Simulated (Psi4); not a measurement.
**GeNH3 (SMILES [NH2][GeH]): MP2/def2-SVP (density fitting, density fitting for correlation, sweep point 5)**

What is the vertical electron affinity of GeNH3 at MP2/def2-SVP (density fitting, density fitting for correlation, sweep point 5)? 

Program for the calculation: Psi4 1.11.

4 further runs of the same task are left out: 4 set aside as unsound or not needed.

**1. The structure to begin with**

The species is GeNH3 (5 atoms), meant as a singlet with charge 0. As SMILES, `[NH2][GeH]`. The coordinates come from a PBE0-D4/def2-TZVP relaxation. This is one conformer, not always the lowest.

Bond lengths: N1–Ge2 1.816 Å, N1–H3 1.008 Å, N1–H4 1.007 Å, Ge2–H5 1.602 Å. Angles: N1–Ge2–H5 92.6°, Ge2–N1–H3 121.9°, Ge2–N1–H4 125.6°, H3–N1–H4 112.5°.

**2. The energy at MP2/def2-SVP (density fitting, density fitting for correlation, sweep point 5)**

job.dat

```
memory 1600 MB

molecule m {
  0 1
  N     -0.15892597    -1.13799307     0.18405932
  Ge     1.86856119     1.61269227     0.49095085
  H      0.34128454    -2.83836864     0.87928957
  H     -1.86138023    -1.17181917    -0.66612846
  H     -0.09505322     3.39621579    -0.96621697
  units au
  symmetry c1
}

set {
  basis           def2-SVP
  puream          true
  scf_type        df
  num_frozen_docc 10
  d_convergence   1e-06
  e_convergence   1e-06
}

result, w = energy('mp2', return_wfn=True)
```

Launch:

```console
$ psi4 -i job.dat -o job.out -n 1
```

job.out:

```text
Psi4 1.11 release

   => Loading Basis Set <=

    Name: DEF2-SVP
    Role: ORBITAL
    Keyword: BASIS

         ---------------------------------------------------------
                                   SCF
                              RHF Reference
                        1 Threads,   1525 MiB Core
         ---------------------------------------------------------

  ==> Geometry <==

    Molecular point group: c1
    Full point group: C1

    Geometry (in Bohr), charge = 0, multiplicity = 1:

       Center              X                  Y                   Z               Mass
    ------------   -----------------  -----------------  -----------------  -----------------
         N           -1.635301563922    -2.266750631731    -0.234973833466    14.003074004430
         GE           0.392185596078     0.483934708269     0.071917696534    73.921177761000
         H           -1.135091053922    -3.967126201731     0.460256416534     1.007825032230
         H           -3.337755823922    -2.300576731731    -1.085161613466     1.007825032230
         H           -1.571428813922     2.267458228269    -1.385250123466     1.007825032230

  Running in c1 symmetry.

  Rotational constants: A =      4.26296  B =      0.35445  C =      0.32724 [cm^-1]
  Rotational constants: A = 127800.40338  B =  10626.19837  C =   9810.48755 [MHz]
  Nuclear repulsion =   98.834761047303033

  Charge       = 0
  Multiplicity = 1
  Electrons    = 42
  Nalpha       = 21
  Nbeta        = 21

  ==> Algorithm <==

  SCF Algorithm Type is DF.
  DIIS enabled.
  MOM disabled.
  Fractional occupation disabled.
  Guess Type is SAD.
  Energy threshold   = 1.00e-06
  Density threshold  = 1.00e-06
  Integral threshold = 1.00e-12

  ==> Primary Basis <==

  Basis Set: DEF2-SVP
    Blend: DEF2-SVP
    Number of shells: 27
    Number of basis functions: 61
    Number of Cartesian functions: 65
    Spherical Harmonics?: true
    Max angular momentum: 2

   => Loading Basis Set <=

    Name: (DEF2-SVP AUX)
    Role: JKFIT
    Keyword: DF_BASIS_SCF

  ==> Integral Setup <==

  DFHelper Memory: AOs need 0.013 GiB; user supplied 1.118 GiB.
  SCF_SUBTYPE=INCORE selected. In-core MEM_DF algorithm will be used.
  Using in-core AOs.

  ==> MemDFJK: Density-Fitted J/K Matrices <==

    J tasked:                   Yes
    K tasked:                   Yes
    wK tasked:                   No
    Memory [MiB]:              1144
    Algorithm:                 Core
    Schwarz Cutoff:           1E-12
    Mask sparsity (%):       0.2687
    Fitting Condition:        1E-10

   => Auxiliary Basis Set <=

  Basis Set: (DEF2-SVP AUX)
    Blend: DEF2-UNIVERSAL-JKFIT
    Number of shells: 103
    Number of basis functions: 397
    Number of Cartesian functions: 524
    Spherical Harmonics?: true
    Max angular momentum: 5

  Minimum eigenvalue in the overlap matrix is 1.9431101932E-02.
  Reciprocal condition number of the overlap matrix is 4.2446106655E-03.
    Using symmetric orthogonalization.

  ==> Pre-Iterations <==

  SCF Guess: Superposition of Atomic Densities via on-the-fly atomic UHF (no occupation information).

   -------------------------
    Irrep   Nso     Nmo
   -------------------------
     A         61      61
   -------------------------
    Total      61      61
   -------------------------

  ==> Iterations <==

                           Total Energy        Delta E     RMS |[F,P]|

   @DF-RHF iter SAD: -2126.65148839093536   -2.12665e+03   0.00000e+00
   @DF-RHF iter   1: -2130.15560563409872   -3.50412e+00   3.39956e-02 DIIS/ADIIS
   @DF-RHF iter   2: -2130.78948627932641   -6.33881e-01   2.69829e-02 DIIS/ADIIS
   @DF-RHF iter   3: -2131.23888188029332   -4.49396e-01   2.39305e-03 DIIS/ADIIS
   @DF-RHF iter   4: -2131.24401086815669   -5.12899e-03   3.03189e-04 DIIS/ADIIS
   @DF-RHF iter   5: -2131.24426626453533   -2.55396e-04   1.17599e-04 DIIS/ADIIS
   @DF-RHF iter   6: -2131.24432615959540   -5.98951e-05   5.22073e-05 DIIS
   @DF-RHF iter   7: -2131.24434134155081   -1.51820e-05   1.49714e-05 DIIS
   @DF-RHF iter   8: -2131.24434330560644   -1.96406e-06   3.05756e-06 DIIS
   @DF-RHF iter   9: -2131.24434338120636   -7.55999e-08   4.76627e-07 DIIS
  Energy and wave function converged.

  ==> Post-Iterations <==

    Orbital Energies [Eh]
    ---------------------

    Doubly Occupied:

       1A   -405.186045     2A    -52.113144     3A    -46.214438
       4A    -46.212788     5A    -46.212154     6A    -15.551661
       7A     -7.170373     8A     -5.149751     9A     -5.145033
      10A     -5.141389    11A     -1.624649    12A     -1.621926
      13A     -1.617359    14A     -1.616932    15A     -1.610811
      16A     -1.110810    17A     -0.681093    18A     -0.658547
      19A     -0.481211    20A     -0.413836    21A     -0.327302

    Virtual:

      22A      0.057642    23A      0.140257    24A      0.213826
      25A      0.253159    26A      0.260119    27A      0.295859
      28A      0.487133    29A      0.528403    30A      0.543522
      31A      0.566728    32A      0.577060    33A      0.649639
      34A      0.676913    35A      0.811291    36A      0.852942
      37A      0.950877    38A      1.010049    39A      1.057858
      40A      1.120820    41A      1.202666    42A      1.275111
      43A      1.536733    44A      1.821102    45A      1.869983
      46A      1.909054    47A      2.000406    48A      2.117722
      49A      2.178591    50A      2.463908    51A      2.497751
      52A      2.758890    53A      2.760203    54A      2.784707
      55A      2.815180    56A      2.876929    57A      2.930492
      58A      2.946800    59A      3.263853    60A      3.500488
      61A      3.690344

    Final Occupation by Irrep:
              A
    DOCC [    21 ]
    NA   [    21 ]
    NB   [    21 ]

  @DF-RHF Final Energy: -2131.24434338120636

   => Energetics <=

    Nuclear Repulsion Energy =             98.8347610473030329
    One-Electron Energy =               -3168.4357421938834705
    Two-Electron Energy =                 938.3566377653739892
    Total Energy =                      -2131.2443433812068179

Computation Completed

Properties will be evaluated at   0.000000,   0.000000,   0.000000 [a0]

Properties computed using the SCF density matrix

 Multipole Moments:

 ------------------------------------------------------------------------------------
     Multipole            Electronic (a.u.)      Nuclear  (a.u.)        Total (a.u.)
 ------------------------------------------------------------------------------------

 L = 1.  Multiply by 2.5417464519 to convert [e a0] to [Debye]
 Dipole X            :          4.5953609           -4.9414476           -0.3460866
 Dipole Y            :          3.9038458           -4.3815885           -0.4777427
 Dipole Z            :          1.3035367           -1.3536059           -0.0500692
 Magnitude           :                                                    0.5920481

 ------------------------------------------------------------------------------------

	total time  =          1 seconds =       0.02 minutes

  //>>>>>>>>>>>>>>>>>>>>>>>>>>>>>>>>>>>//
  //               DFMP2               //
  //<<<<<<<<<<<<<<<<<<<<<<<<<<<<<<<<<<<//

   => Loading Basis Set <=

    Name: (DEF2-SVP AUX)
    Role: RIFIT
    Keyword: DF_BASIS_MP2

	 --------------------------------------------------------
	                          DF-MP2
	      2nd-Order Density-Fitted Moller-Plesset Theory
	              RMP2 Wavefunction,   1 Threads

	 --------------------------------------------------------

   => Auxiliary Basis Set <=

  Basis Set: (DEF2-SVP AUX)
    Blend: DEF2-SVP-RI
    Number of shells: 67
    Number of basis functions: 217
    Number of Cartesian functions: 264
    Spherical Harmonics?: true
    Max angular momentum: 4

	 --------------------------------------------------------
	                 NBF =    61, NAUX =   217
	 --------------------------------------------------------
	   CLASS    FOCC     OCC    AOCC    AVIR     VIR    FVIR
	   PAIRS      10      21      11      40      40       0
	 --------------------------------------------------------

	-----------------------------------------------------------
	 ==================> DF-MP2 Energies <====================
	-----------------------------------------------------------
	 Reference Energy          =   -2131.2443433812063631 [Eh]
	 Singles Energy            =      -0.0000000000000000 [Eh]
	 Same-Spin Energy          =      -0.1066303324905284 [Eh]
	 Opposite-Spin Energy      =      -0.2843781265047211 [Eh]
	 Correlation Energy        =      -0.3910084589952495 [Eh]
	 Total Energy              =   -2131.6353518402015652 [Eh]
	-----------------------------------------------------------
	 ================> DF-SCS-MP2 Energies <==================
	-----------------------------------------------------------
	 SCS Same-Spin Scale       =       0.3333333333333333 [-]
	 SCS Opposite-Spin Scale   =       1.2000000000000000 [-]
	 SCS Same-Spin Energy      =      -0.0355434441635095 [Eh]
	 SCS Opposite-Spin Energy  =      -0.3412537518056653 [Eh]
	 SCS Correlation Energy    =      -0.3767971959691748 [Eh]
	 SCS Total Energy          =   -2131.6211405771755381 [Eh]
	-----------------------------------------------------------

	total time  =          0 seconds =       0.00 minutes

    Psi4 run time: 0:00:00.96
```

Run time: 1.9 s. Hardware: 1 thread of Intel Xeon Platinum 8488C (Sapphire Rapids), shared host; peak memory 0.21 GiB.

[end of part 1 of 2]
